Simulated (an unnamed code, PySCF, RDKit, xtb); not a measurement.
# Which structure has the formula BeAlSiH3?

Task: start from the formula BeAlSiH3, draw up candidate structures, narrow them down in stages, and characterise the one that lies lowest at 600 K.

The funnel: GFN2-xTB relaxations, single points with a density functional, relaxations at PBE0-D4/def2-TZVP, harmonic vibrations, and a last energy at a higher level. All values are calculated.

6 further runs of the same task are left out: 6 set aside as unsound or not needed.

**1. Possible bonding patterns**

All bonding patterns within simple valence rules are listed by program: one Lewis structure each, at most two rings and one unusual centre or charged pair. O–O, O–halogen and N–halogen bonds and N–N–N chains are not drawn. That gives 16 candidates.

c142 [BeH-]1[AlH][SiH+]1; c170 [Be]1[AlH][SiH2]1; c184 [Al][Be][SiH3]; c299 [AlH2][Be][SiH] (triplet); c378 [Be]1[AlH2-][SiH+]1; c395 [BeH][SiH2][Al] (triplet); c401 [BeH][AlH][SiH]; c438 [BeH][Al+][SiH2-]; c647 [BeH][SiH2][Al]; c677 [Al][Be][SiH3] (triplet); c706 [BeH][AlH][SiH] (triplet); c707 [BeH][SiH-][AlH+]; c725 [AlH2][Be][SiH]; c785 [BeH][Si][AlH2]; c829 [BeH-]1[Al+][SiH2]1; c880 [BeH][Si][AlH2] (triplet).

Candidates are built by distance geometry, with a force field where one applies, in up to four conformers (letters a to d). 16 starts with atoms placed at random are added, to find patterns that the rules miss.

**2. Search with GFN2-xTB**

All 37 starts are relaxed the same way. One of them, c336 (atoms placed at random), in full:

Input file start.xyz:

```xyz
6
c336
Al    -0.069960    -0.694040    -2.067010
Be     0.630410     0.104640     1.251820
Si     1.216540    -0.690310    -0.262900
H      0.924990     1.784260     0.675820
H      0.997090    -1.503090     0.782060
H      1.410440     0.909110     0.287140
```

Run with:

```bash
$ xtb start.xyz --gfn 2 --opt
```

Standard output (excerpt; [...] marks lines left out):

```text
* xtb version 6.7.1
[...]
          :  # basis functions                  27          :
[...]
          :  # electrons                        12          :
[...]
          :  Hamiltonian                  GFN2-xTB          :
[...]
          :  net charge                          0          :
          :  unpaired electrons                  0          :
[...]
   *** convergence criteria satisfied after 45 iterations ***
[...]
   *** GEOMETRY OPTIMIZATION CONVERGED AFTER 51 ITERATIONS ***
[...]
   *** convergence criteria satisfied after 3 iterations ***
[...]
         ::                     SUMMARY                     ::
         :::::::::::::::::::::::::::::::::::::::::::::::::::::
         :: total energy              -4.904687478570 Eh    ::
         :: gradient norm              0.000161016290 Eh/a0 ::
         :: HOMO-LUMO gap              1.063882082080 eV    ::
         ::.................................................::
         :: SCC energy                -4.933634487027 Eh    ::
         :: -> isotropic ES           -0.029893004495 Eh    ::
         :: -> anisotropic ES         -0.009643491905 Eh    ::
         :: -> anisotropic XC         -0.036124587770 Eh    ::
         :: -> dispersion             -0.007292643951 Eh    ::
         :: repulsion energy           0.028947008457 Eh    ::
         :: add. restraining           0.000000000000 Eh    ::
         :: total charge               0.000000000000 e     ::
         :::::::::::::::::::::::::::::::::::::::::::::::::::::
[...]
         6        2.0000           -0.2999345              -8.1616 (HOMO)
         7                         -0.2608376              -7.0978 (LUMO)
[...]
     #   Z          covCN         q      C6AA      α(0)
     1  13          0.909     0.140   377.259    50.626
     2   4          2.648     0.516    13.534     8.493
     3  14          2.650     0.290   184.650    29.840
     4   1          0.885    -0.320    26.503     8.058
     5   1          0.855    -0.203    11.158     5.234
     6   1          0.872    -0.424    62.015    12.331
[...]
     #   Z sym  total        # sym  WBO       # sym  WBO       # sym  WBO
 ---------------------------------------------------------------------------
     1  13      1.803 --     3      1.371     5      0.187     6      0.123
                             2      0.120
     2   4      2.146 --     4      0.889     6      0.733     3      0.406
                             1      0.120
     3  14      2.520 --     1      1.371     5      0.774     2      0.406
     4   1      0.897 --     2      0.889
     5   1      0.959 --     3      0.774     1      0.187
     6   1      0.821 --     2      0.733     1      0.123
 ---------------------------------------------------------------------------
[...]
molecular dipole:
                 x           y           z       tot (Debye)
 q only:       -1.181      -1.020      -0.576
   full:       -0.741      -0.877      -0.681       3.393
molecular quadrupole (traceless):
[...]
          | TOTAL ENERGY               -4.904687478570 Eh   |
          | GRADIENT NORM               0.000161016290 Eh/α |
          | HOMO-LUMO GAP               1.063882082080 eV   |
           -------------------------------------------------
[...]
```

**3. The minima found**

36 of the 37 relaxations converged; 15 ended on a minimum already found. 21 distinct structures remain:

```csv
label,start,SMILES after,spin,energy (kcal/mol),note
c707a,drawn,[BeH2]1[AlH][Si]1 ‡,singlet,0.0,bonds changed
c725a,drawn and random,[BeH]1[AlH2][Si]1 ‡,singlet,2.2,bonds changed
c785a,drawn and random,[BeH]1[AlH2][Si]1 ‡,singlet,2.7,bonds changed
c349,random,[Si][Al]1[H][BeH2]1 ‡,singlet,4.0,
c779,random,[BeH2][AlH][Si] ‡,singlet,9.9,
c880b,drawn,[BeH][Si][AlH2],triplet,10.6,
c984,random,[BeH][AlH][SiH],singlet,13.8,
c336,random and drawn,[BeH2][SiH][Al] ‡,singlet,15.8,
c425,random,[BeH2][SiH][Al] ‡,singlet,16.4,
c299b,drawn,[BeH]1[AlH2][Si]1 ‡,triplet,21.1,bonds changed
c280,random and drawn,[Be]1[AlH2][SiH]1 ‡,singlet,27.3,
c170a,drawn,[Be]1[AlH][SiH2]1,singlet,36.3,
c401a,drawn,[Be][AlH2][SiH] ‡,singlet,38.5,bonds changed
c919,random,[Be][AlH][SiH2] ‡,singlet,38.8,
c829a,drawn,[BeH]1[Al][SiH2]1 ‡,singlet,40.2,
c330,random,[Be][Al][SiH2].[H] ‡,singlet,47.0,H-bridged
c438a,drawn,[Be][Al][SiH3] ‡,singlet,47.6,bonds changed
c706b,drawn,[Be][AlH2][SiH] ‡,triplet,54.8,bonds changed
c395b,drawn,[BeH]1[Al][SiH2]1 ‡,triplet,58.6,bonds changed
c184a,drawn,[Al][Be][SiH3],singlet,62.3,
c677b,drawn,[Al][Be][SiH3],triplet,81.3,
```

‡ marks the bonded skeleton alone, with all bonds drawn single: no Lewis structure was assigned that passes a check against the bond lengths.

GFN2-xTB has no spin polarisation, so it can't rank spin states and is rough for open shells.

**4. Screening with a density functional**

A choice of the minima (the low ones first, few conformers of a pattern, up to a cap) and the lowest that fell apart get a single point at r2SCAN-D4/def2-SVP on the tight-binding geometry, and one at HF/STO-3G for comparison. The lowest singlets are also tried as triplets at the same geometry (label ending in t). The first, c707a:

Input file input.yaml:

```yaml
crystal:
  periodic: [false, false, false]
  atoms:
    - {symbol: Al, position_ang: [-2.110692, -0.024318, -1.673202]}
    - {symbol: Be, position_ang: [-1.294478, -2.394114, -1.575996]}
    - {symbol: Si, position_ang: [-3.410094, -1.797422, -0.864717]}
    - {symbol: H, position_ang: [-0.173846, -2.694986, -0.991638]}
    - {symbol: H, position_ang: [-1.787764, -2.423122, -2.837097]}
    - {symbol: H, position_ang: [-1.151208, 1.221978, -2.172244]}
basis:
  gaussian:
    orbitals: def2-SVP
magnetization:
  spin_polarized: false
hamiltonian:
  xc: {name: r2SCAN}
  dispersion: d4
scf:
  lower_state_search: off
```

Run with:

```bash
$ dft run input.yaml --threads 2 --pin off --max-ram 4350MiB --events-out events.jsonl --progress --plain --runs-dir runs
```

Standard output (excerpt; [...] marks lines left out):

```text
Warning: RAYON_NUM_THREADS=2 ignored (pool sized by the plan → 2); use --threads N
Functional definition: r2SCAN
  name "r2SCAN"
[...]
697 factors; their error is unknown
[...]
mean field -14914.17329829 eV, -548.0857595225 hartree, gradient 2.0e-6 eV, S^2 0.000000; 0 other end points of the search recorded, 0 dependent functions left out
reference -14914.17331154 eV, -548.0857600092 hartree; 17, 17 occupied and 43, 43 virtual orbitals, 697 factors
Total energy: -14914.20381250 eV, -548.0868808989 hartree
Checks for a lower state left out: stability, starts, cluster_reference, orbital_swaps, neighbouring_geometries, increment
```

It took 1 s on 2 threads of Arm Neoverse V1, shared host.

Relative energies in kcal/mol, each column from its lowest structure that stays in one piece:

```csv
label,SMILES,spin,GFN2-xTB,HF/STO-3G,r2SCAN-D4/def2-SVP
c880b,[BeH][Si][AlH2],triplet,10.6,0.0,0.0
c725a,[BeH]1[AlH2][Si]1 ‡,singlet,2.2,17.1,6.2
c707a,[BeH2]1[AlH][Si]1 ‡,singlet,0.0,20.6,18.5
c299b,[BeH]1[AlH2][Si]1 ‡,triplet,21.1,21.5,20.5
c785a,[BeH]1[AlH2][Si]1 ‡,singlet,2.7,11.9,20.7
c984,[BeH][AlH][SiH],singlet,13.8,35.9,21.0
c336,[BeH2][SiH][Al] ‡,singlet,15.8,28.3,25.0
c707at,[BeH2]1[AlH][Si]1 ‡,triplet,–,–,28.5
c425,[BeH2][SiH][Al] ‡,singlet,16.4,51.9,32.9
c349,[Si][Al]1[H][BeH2]1 ‡,singlet,4.0,88.6,49.9
c779,[BeH2][AlH][Si] ‡,singlet,9.9,57.1,56.3
```

‡ marks the bonded skeleton alone, with all bonds drawn single: no Lewis structure was assigned that passes a check against the bond lengths.

**5. Relaxing the best candidates**

3 candidates are relaxed at PBE0-D4/def2-TZVP (chosen among the lowest in one piece, with other spins of them). The first, c880b:

Input file input.yaml:

```yaml
crystal:
  periodic: [false, false, false]
  atoms:
    - {symbol: Al, position_ang: [-1.539923, -0.570991, -3.255351]}
    - {symbol: Be, position_ang: [-1.605429, -2.524059, 0.794692]}
    - {symbol: Si, position_ang: [-1.565194, -1.601357, -1.117111]}
    - {symbol: H, position_ang: [-1.620615, -3.085955, 1.955426]}
    - {symbol: H, position_ang: [-1.890813, -1.186915, -4.672797]}
    - {symbol: H, position_ang: [-1.169772, 0.918859, -3.651499]}
basis:
  gaussian:
    orbitals: def2-TZVP
magnetization:
  spin_polarized: true
  initial_magnetization: 2
hamiltonian:
  xc: {name: PBE0}
  dispersion: d4
relax:
  f_tol: 0.003
```

Run with:

```bash
$ dft run input.yaml --threads 2 --pin off --max-ram 4350MiB --events-out events.jsonl --progress --plain --runs-dir runs
```

Standard output:

```text
Warning: RAYON_NUM_THREADS=2 ignored (pool sized by the plan → 2); use --threads N
The last accepted step is kept in runs//last_step.txt (removed where the run ends without a failure and the disk answers)
Functional definition: PBE0
  name "PBE0"
  parameter a = 0.25
  parameter kappa = 0.804
  parameter beta = 0.06672455060314922
  exchange = (1 - a)*pbe_x(kappa = kappa, mu = beta*pi^2/3) + a*exact_x
  correlation = pbe_c(beta = beta)
820 factors; their error is unknown
mean field evaluation 1: about -14914.1427 eV, gradient 9.3e0 eV
mean field evaluation 2: about -14914.7694 eV, gradient 3.3e0 eV
mean field evaluation 4: about -14914.8787 eV, gradient 4.4e-1 eV
mean field evaluation 8: about -14914.9242 eV, gradient 7.9e-2 eV
mean field -14914.92418836 eV, -548.1133542235 hartree, gradient 8.0e-5 eV, S^2 2.009874; 0 other end points of the search recorded, 0 dependent functions left out
the calculation of the forces begins
reference -14914.92422713 eV, -548.1133556482 hartree; 18, 16 occupied and 93, 95 virtual orbitals, 820 factors
relax step   1: F+E_penalty+E_count = -14915.01738614 eV  Δ(F+E_penalty+E_count) = +0.000e0 eV  max|allowed force component| = 9.034e-1 eV/Å  Δτ_max = 0.0000 Å  (27 SCF iters, accepted)
these checks for a lower state are left out or cut short: starts, cluster_reference, orbital_swaps, neighbouring_geometries, increment
820 factors; their error is unknown
mean field evaluation 16: about -14915.0215 eV, gradient 2.8e0 eV
mean field -14915.10349156 eV, -548.1199434947 hartree, gradient 2.2e-5 eV, S^2 2.009798; 0 other end points of the search recorded, 0 dependent functions left out
the calculation of the forces begins
reference -14915.10353038 eV, -548.1199449210 hartree; 18, 16 occupied and 93, 95 virtual orbitals, 820 factors
relax step   2: F+E_penalty+E_count = -14915.19720929 eV  Δ(F+E_penalty+E_count) = -1.798e-1 eV  max|allowed force component| = 3.215e-1 eV/Å  Δτ_max = 0.1959 Å  (31 SCF iters, accepted)
these checks for a lower state are left out or cut short: starts, cluster_reference, orbital_swaps, neighbouring_geometries, increment
820 factors; their error is unknown
mean field -14915.11387589 eV, -548.1203251117 hartree, gradient 2.4e-5 eV, S^2 2.009669; 0 other end points of the search recorded, 0 dependent functions left out
the calculation of the forces begins
reference -14915.11391463 eV, -548.1203265353 hartree; 18, 16 occupied and 93, 95 virtual orbitals, 820 factors
relax step   3: F+E_penalty+E_count = -14915.20802587 eV  Δ(F+E_penalty+E_count) = -1.082e-2 eV  max|allowed force component| = 1.144e-1 eV/Å  Δτ_max = 0.0318 Å  (29 SCF iters, accepted)
[... from here on, the SCF cycles and remarks between the steps are left out ...]
relax step   4: F+E_penalty+E_count = -14915.20885879 eV  Δ(F+E_penalty+E_count) = -8.329e-4 eV  max|allowed force component| = 1.254e-2 eV/Å  Δτ_max = 0.0059 Å  (26 SCF iters, accepted)
relax step   5: F+E_penalty+E_count = -14915.20886705 eV  Δ(F+E_penalty+E_count) = -8.258e-6 eV  max|allowed force component| = 5.500e-4 eV/Å  Δτ_max = 0.0007 Å  (22 SCF iters, accepted)
relax step   6: F+E_penalty+E_count = -14915.20895452 eV  Δ(F+E_penalty+E_count) = -8.747e-5 eV  max|allowed force component| = 2.787e-3 eV/Å  Δτ_max = 0.0299 Å  (28 SCF iters, accepted)
relax step   7: F+E_penalty+E_count = -14915.20921648 eV  Δ(F+E_penalty+E_count) = -2.620e-4 eV  max|allowed force component| = 5.789e-3 eV/Å  Δτ_max = 0.0346 Å  (28 SCF iters, accepted)
relax step   8: F+E_penalty+E_count = -14915.20925917 eV  Δ(F+E_penalty+E_count) = -4.269e-5 eV  max|allowed force component| = 6.200e-3 eV/Å  Δτ_max = 0.0035 Å  (23 SCF iters, accepted)
relax step   9: F+E_penalty+E_count = -14915.21039612 eV  Δ(F+E_penalty+E_count) = -1.137e-3 eV  max|allowed force component| = 1.517e-2 eV/Å  Δτ_max = 0.0765 Å  (29 SCF iters, accepted)
relax step  10: F+E_penalty+E_count = -14915.21155716 eV  Δ(F+E_penalty+E_count) = -1.161e-3 eV  max|allowed force component| = 3.524e-2 eV/Å  Δτ_max = 0.0677 Å  (29 SCF iters, accepted)
relax step  11: F+E_penalty+E_count = -14915.21329801 eV  Δ(F+E_penalty+E_count) = -1.741e-3 eV  max|allowed force component| = 5.018e-2 eV/Å  Δτ_max = 0.0762 Å  (29 SCF iters, accepted)
relax step  12: F+E_penalty+E_count = -14915.21605771 eV  Δ(F+E_penalty+E_count) = -2.760e-3 eV  max|allowed force component| = 6.714e-2 eV/Å  Δτ_max = 0.1179 Å  (30 SCF iters, accepted)
relax step  13: F+E_penalty+E_count = -14915.21847979 eV  Δ(F+E_penalty+E_count) = -2.422e-3 eV  max|allowed force component| = 8.854e-2 eV/Å  Δτ_max = 0.1401 Å  (31 SCF iters, accepted)
relax step  14: F+E_penalty+E_count = -14915.21516116 eV  Δ(F+E_penalty+E_count) = +3.319e-3 eV  max|allowed force component| = 8.541e-2 eV/Å  Δτ_max = 0.0577 Å  (29 SCF iters, rejected (line search))
relax step  15: F+E_penalty+E_count = -14915.22009769 eV  Δ(F+E_penalty+E_count) = -1.618e-3 eV  max|allowed force component| = 7.103e-3 eV/Å  Δτ_max = 0.0237 Å  (30 SCF iters, accepted)
relax step  16: F+E_penalty+E_count = -14915.22010444 eV  Δ(F+E_penalty+E_count) = -6.751e-6 eV  max|allowed force component| = 6.133e-3 eV/Å  Δτ_max = 0.0018 Å  (23 SCF iters, accepted)
relax step  17: F+E_penalty+E_count = -14915.22013545 eV  Δ(F+E_penalty+E_count) = -3.100e-5 eV  max|allowed force component| = 1.059e-2 eV/Å  Δτ_max = 0.0366 Å  (28 SCF iters, accepted)
relax step  18: F+E_penalty+E_count = -14915.21942477 eV  Δ(F+E_penalty+E_count) = +7.107e-4 eV  max|allowed force component| = 1.055e-1 eV/Å  Δτ_max = 0.0119 Å  (30 SCF iters, rejected (line search))
relax step  19: F+E_penalty+E_count = -14915.22018009 eV  Δ(F+E_penalty+E_count) = -4.464e-5 eV  max|allowed force component| = 2.070e-3 eV/Å  Δτ_max = 0.0058 Å  (25 SCF iters, accepted)
these checks for a lower state are left out or cut short: starts, cluster_reference, orbital_swaps, neighbouring_geometries, increment
820 factors; their error is unknown
mean field -14915.12538729 eV, -548.1207481480 hartree, gradient 2.3e-5 eV, S^2 2.009876; 0 other end points of the search recorded, 0 dependent functions left out
the calculation of the forces begins
reference -14915.12542647 eV, -548.1207495878 hartree; 18, 16 occupied and 93, 95 virtual orbitals, 820 factors
relax step  20: F+E_penalty+E_count = -14915.22018631 eV  Δ(F+E_penalty+E_count) = -6.219e-6 eV  max|allowed force component| = 4.352e-4 eV/Å  Δτ_max = 0.0062 Å  (25 SCF iters, accepted)
820 factors; their error is unknown
mean field evaluation 128: about -14915.1254 eV, gradient 4.0e-3 eV
mean field -14915.12538729 eV, -548.1207481480 hartree, gradient 2.4e-5 eV, S^2 2.009876; 1 other end points of the search recorded, 0 dependent functions left out
the calculation of the forces begins
reference -14915.12542647 eV, -548.1207495878 hartree; 18, 16 occupied and 93, 95 virtual orbitals, 820 factors
Total energy: -14915.22022549 eV, -548.1242333873 hartree
Atom 0 at    -1.524202    -0.508706    -3.258825 Å, force     0.000076    -0.000271     0.000203 eV/Å
Atom 1 at    -1.613083    -2.488921     0.624569 Å, force    -0.000102     0.000021    -0.000231 eV/Å
Atom 2 at    -1.408325    -1.078757    -0.938297 Å, force     0.000435     0.000073    -0.000385 eV/Å
Atom 3 at    -1.724028    -3.333596     1.654266 Å, force    -0.000168    -0.000089     0.000361 eV/Å
Atom 4 at    -1.960823    -1.606561    -4.317966 Å, force     0.000007     0.000083     0.000035 eV/Å
Atom 5 at    -1.161284     0.966123    -3.710387 Å, force    -0.000248     0.000182     0.000017 eV/Å
Dipole moment:     0.007690     0.060138    -0.072549 e Å
```

Run time: 55 s. Hardware: 2 threads of Arm Neoverse V1, shared host.

Energy change by step (eV): 0.0000, -0.1798, -0.1906, -0.1915, -0.1915, -0.1916, -0.1918, -0.1919, -0.1930, -0.1942, -0.1959, -0.1987, -0.2011, -0.1978, -0.2027, -0.2027, -0.2027, -0.2020, -0.2028, -0.2028.

After the run. Bond lengths: Al1–Si3 2.392 Å, Be2–Si3 2.115 Å, Be2–H4 1.336 Å, Al1–H5 1.587 Å, Al1–H6 1.585 Å. Angles: Al1–Si3–Be2 150.6°, Si3–Al1–H5 119.7°, Si3–Al1–H6 119.2°, Si3–Be2–H4 177.2°, H5–Al1–H6 121.1°.

**6. Ranking at PBE0-D4/def2-TZVP**

```csv
label,spin,r2SCAN-D4/def2-SVP (kcal/mol),"PBE0-D4/def2-TZVP, relaxed (kcal/mol)",time,note
c725a,singlet,6.2,0.0,18 s,rearranged to [H]1[AlH]2[BeH][Si]12 ‡
c707a,singlet,18.5,0.0,24 s,same minimum as c725a
c880b,triplet,0.0,19.8,55 s,
```

‡ marks the bonded skeleton alone, with all bonds drawn single: no Lewis structure was assigned that passes a check against the bond lengths.

c725a: Bond lengths: Al1–Si3 2.249 Å, Be2–Si3 2.174 Å, Be2–H4 1.345 Å, Al1–H5 1.590 Å, Si3–H6 1.618 Å. Angles: Al1–Si3–Be2 75.2°, Al1–Si3–H6 56.7°, Be2–Si3–H6 83.3°, Si3–Al1–H5 163.9°, Si3–Be2–H4 171.6°.

c707a: Bond lengths: Al1–Si3 2.249 Å, Be2–Si3 2.174 Å, Be2–H4 1.345 Å, Si3–H5 1.618 Å, Al1–H6 1.590 Å. Angles: Al1–Si3–Be2 75.2°, Al1–Si3–H5 56.7°, Be2–Si3–H5 83.3°, Si3–Al1–H6 163.9°, Si3–Be2–H4 171.6°.

c880b: Bond lengths: Al1–Si3 2.392 Å, Be2–Si3 2.115 Å, Be2–H4 1.336 Å, Al1–H5 1.587 Å, Al1–H6 1.585 Å. Angles: Al1–Si3–Be2 150.6°, Si3–Al1–H5 119.7°, Si3–Al1–H6 119.2°, Si3–Be2–H4 177.2°, H5–Al1–H6 121.1°.

**7. Harmonic analysis of the finalists**

The lowest few in one piece go on as finalists. Harmonic vibrations at PBE0-D4/def2-TZVP test each finalist and give the zero-point energy and the thermal terms. The first, c725a:

Input file input.yaml:

```yaml
crystal:
  periodic: [false, false, false]
  atoms:
    - {symbol: Al, position_ang: [-0.977301, -1.991217, -0.811741]}
    - {symbol: Be, position_ang: [-2.059162, -0.975308, -3.067822]}
    - {symbol: Si, position_ang: [-0.904335, 0.119055, -1.586761]}
    - {symbol: H, position_ang: [-2.752501, -1.492891, -4.097175]}
    - {symbol: H, position_ang: [-1.265982, -3.289926, 0.059091]}
    - {symbol: H, position_ang: [-2.047396, -0.417790, -0.575047]}
basis:
  gaussian: {orbitals: def2-TZVP}
total_charge: 0
hamiltonian: {xc: pbe0, dispersion: d4}
scf: {lower_state_search: off}
phonons: {}
```

Run with:

```bash
$ dft run input.yaml --threads 2 --pin off --max-ram 4350MiB --events-out events.jsonl --progress --plain --runs-dir runs
```

Standard output (excerpt; [...] marks lines left out):

```text
Warning: RAYON_NUM_THREADS=2 ignored (pool sized by the plan → 2); use --threads N
Functional definition: PBE0
  name "PBE0"
[...]
820 factors; their error is unknown
[...]
mean field -14915.96984376 eV, -548.1517813507 hartree, gradient 1.5e-6 eV, S^2 0.000000; 0 other end points of the search recorded, 0 dependent functions left out
[...]
reference -14915.96987910 eV, -548.1517826494 hartree; 17, 17 occupied and 94, 94 virtual orbitals, 820 factors
[...]
820 factors; their error is unknown
mean field -14915.96983261 eV, -548.1517809409 hartree, gradient 9.6e-7 eV, S^2 0.000000; 0 other end points of the search recorded, 0 dependent functions left out
[...]
reference -14915.96986795 eV, -548.1517822398 hartree; 17, 17 occupied and 94, 94 virtual orbitals, 820 factors
[...]
820 factors; their error is unknown
[...]
reference -14915.96986492 eV, -548.1517821283 hartree; 17, 17 occupied and 94, 94 virtual orbitals, 820 factors
Total energy: -14916.07750834 eV, -548.1557379510 hartree
Atom 0 at    -0.977301    -1.991217    -0.811741 Å, force     0.000276    -0.000414     0.000060 eV/Å
Atom 1 at    -2.059162    -0.975308    -3.067822 Å, force    -0.000189    -0.000264    -0.000448 eV/Å
Atom 2 at    -0.904335     0.119055    -1.586761 Å, force     0.000020     0.000745    -0.000397 eV/Å
Atom 3 at    -2.752501    -1.492891    -4.097175 Å, force     0.000220     0.000271     0.000420 eV/Å
Atom 4 at    -1.265982    -3.289926     0.059091 Å, force    -0.000078    -0.000704     0.000310 eV/Å
Atom 5 at    -2.047396    -0.417790    -0.575047 Å, force    -0.000249     0.000366     0.000054 eV/Å
Dipole moment:     0.149916    -0.241968     0.238651 e Å
Vibrations: 199.80 308.71 396.96 417.62 490.09 524.41 541.45 595.88 797.15 1673.63 1901.72 2081.18 cm⁻¹, zero-point energy 0.615494 eV
Checks for a lower state left out: stability, starts, cluster_reference, orbital_swaps, neighbouring_geometries, increment
```

It took 43 s on 2 threads of Arm Neoverse V1, shared host.

**8. Zero-point energy and free-energy terms**

At 600 K and 1 atm, ideal gas, rigid rotor and harmonic oscillator:

```csv
label,SMILES,spin,point group,lowest mode (cm⁻¹),zero-point (kcal/mol),G − E (kcal/mol)
c725a,[H]1[AlH]2[BeH][Si]12 ‡,singlet,C1,200,14.2,-27.9
c880b,[BeH][Si][AlH2],triplet,Cs,61,14.0,-30.9
```

Chiral structures get −RT ln 2 for their mirror image.

‡ marks the bonded skeleton alone, with all bonds drawn single: no Lewis structure was assigned that passes a check against the bond lengths.

(Continued in part 2 of 2.)
